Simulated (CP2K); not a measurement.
**C3H8Si (SMILES CC(C)[SiH]) at PBE/DZVP-MOLOPT-SR-GTH (core potential)**

What is the vertical ionisation energy of C3H8Si at PBE/DZVP-MOLOPT-SR-GTH (core potential)? 

Program for the calculation: CP2K 2026.2.

1 further run of the same task is left out (set aside as unsound or not needed).

### Step 1. The system as given

C3H8Si: 12 atoms, total charge 0, spin state singlet. SMILES: `CC(C)[SiH]`. The coordinates come from a PBE0-D4/def2-TZVP relaxation. This is one conformer, not always the lowest.

Bond lengths: C1–C2 1.513 Å, C2–C3 1.532 Å, C2–Si4 1.900 Å, C1–H5 1.093 Å, C1–H6 1.093 Å, C1–H7 1.096 Å, C2–H8 1.091 Å, C3–H9 1.089 Å, C3–H10 1.146 Å, C3–H11 1.090 Å, Si4–H12 1.529 Å. Some angles: C1–C2–C3 114.4°, C1–C2–Si4 122.7°, C3–C2–Si4 84.0°, C1–C2–H8 111.2°, C3–C2–H8 110.2°, Si4–C2–H8 111.4°, C2–C1–H5 111.1°, C2–C1–H6 110.7°, C2–C1–H7 112.0°, C2–C3–H9 112.0°.

### Step 2. The energy at PBE/DZVP-MOLOPT-SR-GTH (core potential)

calc.inp reads:

```
&global
 project calc
 run_type ENERGY
 print_level MEDIUM
&end
&force_eval
 method QS
 &dft
  basis_set_file_name BASIS_MOLOPT
  potential_file_name GTH_POTENTIALS
  ! Quickstep
  &qs
   method GPW
   eps_default 1.0E-10
  &end
  &mgrid
   cutoff 400
   rel_cutoff 50
   ngrids 4
  &end
  ! no periodic images
  &poisson
   periodic NONE
   poisson_solver MULTIPOLE
  &end
  &scf
   scf_guess ATOMIC
   eps_scf 1.0E-06
   max_scf 30
   &ot
    minimizer DIIS
    preconditioner FULL_SINGLE_INVERSE
   &end
   &outer_scf
    eps_scf 1.0E-06
    max_scf 8
   &end
  &end
  &xc
   &xc_functional PBE
   &end
  &end
  &print
   &moments
    periodic F
    reference COM
    max_moment 1
   &end
   &mo_cubes
    nlumo 3
    nhomo -1
    write_cube F
   &end
   &hirshfeld OFF
   &end
  &end
 &end
 ! structure
 &subsys
  ! vacuum box
  &cell
   abc 10.7 10 10.7
   periodic NONE
  &end
  &coord
   C      5.130550     5.910400     4.426150
   C      5.481250     4.567100     5.028750
   C      6.173550     4.645900     6.393050
   Si     4.214650     3.497700     5.956550
   H      4.543550     5.790900     3.512450
   H      4.533050     6.502300     5.124550
   H      6.023850     6.489800     4.166550
   H      6.077850     3.969000     4.338550
   H      6.134050     5.649300     6.813950
   H      5.668350     3.992500     7.187550
   H      7.191150     4.255900     6.397450
   H      3.508850     4.714800     6.555950
  &end
  &kind C
   basis_set DZVP-MOLOPT-SR-GTH-q4
   potential GTH-PBE-q4
  &end
  &kind Si
   basis_set DZVP-MOLOPT-SR-GTH-q4
   potential GTH-PBE-q4
  &end
  &kind H
   basis_set DZVP-MOLOPT-SR-GTH-q1
   potential GTH-PBE-q1
  &end
 &end
&end
```

Command:

```console
$ OMP_NUM_THREADS=1 cp2k.psmp -i calc.inp > calc.out 2>&1
```

The log of the run:

```text
CP2K| version string:                                       CP2K version 2026.2
[...]
 GLOBAL| Method name                                                        CP2K
[...]
 GLOBAL| Run type                                                         ENERGY
[...]
 DFT| Spin restricted Kohn-Sham (RKS) calculation                            RKS
 DFT| Multiplicity                                                             1
[...]
 DFT| Charge                                                                   0
[...]
 FUNCTIONAL| PBE:
 QS| Method:                                                                 GPW
[...]
 QS| Density cutoff [a.u.]:                                                200.0
[...]
 QS| Relative density cutoff [a.u.]:                                        25.0
[...]
                             - Atoms:                                         12
[...]
                             - Spherical basis functions:                     92
[...]
 Number of electrons:                                                         24
[...]
     1 OT DIIS     0.80E-01    2.6     0.13594915       -22.8512517319 -2.29E+01
[...]
     3 OT DIIS     0.80E-01    2.7     0.00000033       -25.6581312901 -1.64E-10
  *** SCF run converged in     3 steps ***
[...]
  Overlap energy of the core charge distribution:               0.00000188066780
  Self energy of the core charge distribution:                -61.54680787939179
  Core Hamiltonian energy:                                     18.76707766378235
  Hartree energy:                                              26.40016064633656
  Exchange-correlation energy:                                 -9.27856360149280
  Total energy:                                               -25.65813129009788
[...]
                     Mulliken Population Analysis
 #  Atom  Element  Kind  Atomic population                           Net charge
       1     C        1          4.283460                             -0.283460
       2     C        1          4.134000                             -0.134000
       3     C        1          4.212320                             -0.212320
       4     Si       2          3.996493                              0.003507
       5     H        3          0.915629                              0.084371
       6     H        3          0.916172                              0.083828
       7     H        3          0.916901                              0.083099
       8     H        3          0.913237                              0.086763
       9     H        3          0.904125                              0.095875
      10     H        3          0.954887                              0.045113
      11     H        3          0.906363                              0.093637
      12     H        3          0.946413                              0.053587
[...]
  Dipole moment [Debye]
    X=  0.1307252E+01 Y=  0.1020411E+01 Z= -0.1363920E+00  Total=      1.6639558
[...]
 HOMO - LUMO gap [eV] :    2.885513
 ENERGY| Total FORCE_EVAL ( QS ) energy [hartree]            -25.658131290097884
[...]
```

It took 96 s on 1 thread of Intel Xeon Platinum 8259CL at 2.50GHz (Skylake/Cascade Lake), shared host; peak memory 0.96 GiB.

### Step 3. The doublet cation

run.inp reads:

```
&GLOBAL
 PROJECT_NAME run
 RUN_TYPE ENERGY
 PRINT_LEVEL MEDIUM
&END GLOBAL

&FORCE_EVAL
 METHOD QS
 &DFT
  BASIS_SET_FILE_NAME BASIS_MOLOPT
  POTENTIAL_FILE_NAME GTH_POTENTIALS
  CHARGE 1
  MULTIPLICITY 2
  LSD T
  &QS
   METHOD GPW
   EPS_DEFAULT 1.0E-10
  &END QS
  &MGRID
   CUTOFF 400
   REL_CUTOFF 50
   NGRIDS 4
  &END MGRID
  &POISSON
   PERIODIC NONE
   POISSON_SOLVER MULTIPOLE
  &END POISSON
  &SCF
   SCF_GUESS ATOMIC
   EPS_SCF 1.0E-06
   MAX_SCF 50
   &OT ON
    MINIMIZER CG
    PRECONDITIONER FULL_SINGLE_INVERSE
   &END OT
   &OUTER_SCF
    EPS_SCF 1.0E-06
    MAX_SCF 10
   &END OUTER_SCF
  &END SCF
  &XC
   &XC_FUNCTIONAL PBE
   &END XC_FUNCTIONAL
  &END XC
  &PRINT
   &MOMENTS
    PERIODIC F
    REFERENCE COM
    MAX_MOMENT 1
   &END MOMENTS
   &MO_CUBES
    NLUMO 5
    NHOMO -1
    WRITE_CUBE F
   &END MO_CUBES
   &HIRSHFELD OFF
   &END HIRSHFELD
  &END PRINT
 &END DFT
 &SUBSYS
  &CELL
   ABC [angstrom] 10.7 10 10.7
   PERIODIC NONE
  &END CELL
  &COORD
   C     -0.253100     0.907000    -1.062800
   C      0.097600    -0.436300    -0.460200
   C      0.789900    -0.357500     0.904100
   Si    -1.169000    -1.505700     0.467600
   H     -0.840100     0.787500    -1.976500
   H     -0.850600     1.498900    -0.364400
   H      0.640200     1.486400    -1.322400
   H      0.694200    -1.034400    -1.150400
   H      0.750400     0.645900     1.325000
   H      0.284700    -1.010900     1.698600
   H      1.807500    -0.747500     0.908500
   H     -1.874800    -0.288600     1.067000
  &END COORD
  &TOPOLOGY
   &CENTER_COORDINATES
   &END CENTER_COORDINATES
  &END TOPOLOGY
  &KIND C
   BASIS_SET DZVP-MOLOPT-SR-GTH-q4
   POTENTIAL GTH-PBE-q4
  &END KIND
  &KIND Si
   BASIS_SET DZVP-MOLOPT-SR-GTH-q4
   POTENTIAL GTH-PBE-q4
  &END KIND
  &KIND H
   BASIS_SET DZVP-MOLOPT-SR-GTH-q1
   POTENTIAL GTH-PBE-q1
  &END KIND
 &END SUBSYS
&END FORCE_EVAL
```

Command:

```console
$ OMP_NUM_THREADS=1 cp2k.psmp -i run.inp > run.out 2>&1
```

The log of the run, cut to the lines that bear on the results:

```text
CP2K| version string:                                       CP2K version 2026.2
[...]
 GLOBAL| Method name                                                        CP2K
[...]
 GLOBAL| Run type                                                         ENERGY
[...]
 DFT| Spin unrestricted (spin-polarized) Kohn-Sham calculation               UKS
 DFT| Multiplicity                                                             2
[...]
 DFT| Charge                                                                   1
[...]
 FUNCTIONAL| PBE:
 QS| Method:                                                                 GPW
[...]
 QS| Density cutoff [a.u.]:                                                200.0
[...]
 QS| Relative density cutoff [a.u.]:                                        25.0
[...]
                             - Atoms:                                         12
[...]
                             - Spherical basis functions:                     92
[...]
 Number of electrons:                                                         12
[...]
     1 OT CG       0.80E-01    4.5     0.07826880       -22.5849288954 -2.26E+01
[...]
    37 OT CG       0.20E+00    5.1     0.00000098       -25.3665691928 -3.67E-10
  *** SCF run converged in    37 steps ***
[...]
  Overlap energy of the core charge distribution:               0.00000188066780
  Self energy of the core charge distribution:                -61.54680787939179
  Core Hamiltonian energy:                                     18.41192177064026
  Hartree energy:                                              26.74897259006910
  Exchange-correlation energy:                                 -8.98065755477966
  Total energy:                                               -25.36656919279429
[...]
                     Mulliken Population Analysis
 #  Atom  Element  Kind  Atomic population (alpha,beta) Net charge  Spin moment
       1     C        1         2.115927     2.086955    -0.202882     0.028972
       2     C        1         2.122542     1.962568    -0.085111     0.159974
       3     C        1         2.068475     2.056189    -0.124663     0.012286
       4     Si       2         2.066444     1.383548     0.550008     0.682896
[...]
  Dipole moment [Debye]
    X= -0.2128721E+00 Y= -0.1118590E+01 Z=  0.9698072E+00  Total=      1.4956882
[...]
 HOMO - LUMO gap [eV] :    1.718141
 ENERGY| Total FORCE_EVAL ( QS ) energy [hartree]            -25.366569192794287
[...]
```

It took 4.9 min on 1 thread of Intel Xeon Platinum 8259CL at 2.50GHz (Skylake/Cascade Lake), shared host; peak memory 1.2 GiB.

### Step 4. Results

Level: PBE/DZVP-MOLOPT-SR-GTH (core potential).

```
                                          quantity         value
                      singlet C3H8Si: total energy  -25.65813 Eh
                     singlet C3H8Si: dipole moment        1.66 D
                       singlet C3H8Si: HOMO energy      -4.86 eV
                       singlet C3H8Si: LUMO energy      -1.97 eV
                     singlet C3H8Si: HOMO–LUMO gap       2.89 eV
                      doublet cation: total energy  -25.36657 Eh
doublet cation: HOMO energy (highest over α and β)     -12.23 eV
 doublet cation: LUMO energy (lowest over α and β)     -10.84 eV
                              doublet cation: ⟨S²⟩         0.754
vertical ionisation energy (to the doublet cation)      7.934 eV
```

In words: The vertical ionisation energy comes to 7.93 eV (183 kcal/mol). −ε(HOMO) before ionisation, 4.86 eV, is 3.08 eV below this ionisation energy.
